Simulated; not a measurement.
# Sr2H3I: the cost of one run

Method: DFT PBE, scalar-relativistic, plane waves, PAW.

## Step 1: The system as given

The structure is tetragonal, space group P-4m2 (No. 115). The conventional cell has a = 3.819 Å, b = 3.819 Å, c = 8.414 Å, α = 90.00°, β = 90.00°, γ = 90.00°. Sr (site symmetry 2mm) has 7 H at 2.87 to 2.96 Å and 2 I at 2.96 Å in its first shell of neighbours. H (site symmetry 2mm) is surrounded by 5 Sr at 2.87 to 2.93 Å. H (site symmetry -4m2) has 4 I at 2.70 Å and 4 Sr at 2.96 Å in its first shell of neighbours. I (site symmetry -4m2) has 4 H at 2.70 Å and 4 Sr at 2.96 Å in its first shell of neighbours.

Coordinates:

```cif
data_structure
_symmetry_space_group_name_H-M 'P-4m2'
_symmetry_Int_Tables_number 115
_cell_length_a 3.8191
_cell_length_b 3.8191
_cell_length_c 8.4139
_cell_angle_alpha 90.000
_cell_angle_beta 90.000
_cell_angle_gamma 90.000
_cell_volume 122.72
loop_
_atom_site_label
_atom_site_type_symbol
_atom_site_symmetry_multiplicity
_atom_site_Wyckoff_symbol
_atom_site_fract_x
_atom_site_fract_y
_atom_site_fract_z
_atom_site_occupancy
Sr1 Sr 2 g 0.00000 0.50000 0.73150 1
H1 H 2 g 0.00000 0.50000 0.38350 1
H2 H 1 b 0.50000 0.50000 0.00000 1
I1 I 1 a 0.00000 0.00000 0.00000 1
```

(A quick probe on a coarse mesh, which set the mesh and smearing, is not shown.)

## Step 3: Rough relaxation on the coarse mesh

input.yaml reads:

```yaml
crystal:
  lattice:
    - [3.8191477373, 0.0, 0.0]
    - [0.0, 3.8191477373, 0.0]
    - [0.0, 0.0, 8.4139412343]
  atoms:
    - { symbol: Sr, position: [0.0, 0.5, 0.7315] }
    - { symbol: Sr, position: [0.5, 0.0, 0.2685] }
    - { symbol: H, position: [0.0, 0.5, 0.3835] }
    - { symbol: H, position: [0.5, 0.0, 0.6165] }
    - { symbol: H, position: [0.5, 0.5, 0.0] }
    - { symbol: I, position: [0.0, 0.0, 0.0] }
basis:
  ecutwfc: 420
kpoints:
  mp_grid: { grid: [4, 4, 2] }
hamiltonian:
  xc: pbe
scf:
  occupations: { method: gaussian, width: 0.1 }
  lower_state_search: "off"
output:
  forces: true
  stress: true
  eigenvalues: true
relax:
  adjacent_minimum: "off"
  f_tol: 0.04
  max_steps: 70
  cell: { stress_tol: 0.4 }
```

Started as:

```
> dft run input.yaml --threads 1 --pin off --max-ram 2560MiB --backend cpu --events-out ev --progress --plain --runs-dir out
```

**Question.** How long does this run take on 1 thread of Intel Xeon Platinum 8124M at 3.00GHz (Skylake/Cascade Lake), shared host, and how much memory does it need?

About 39 s, with a peak of 0.4 GiB.
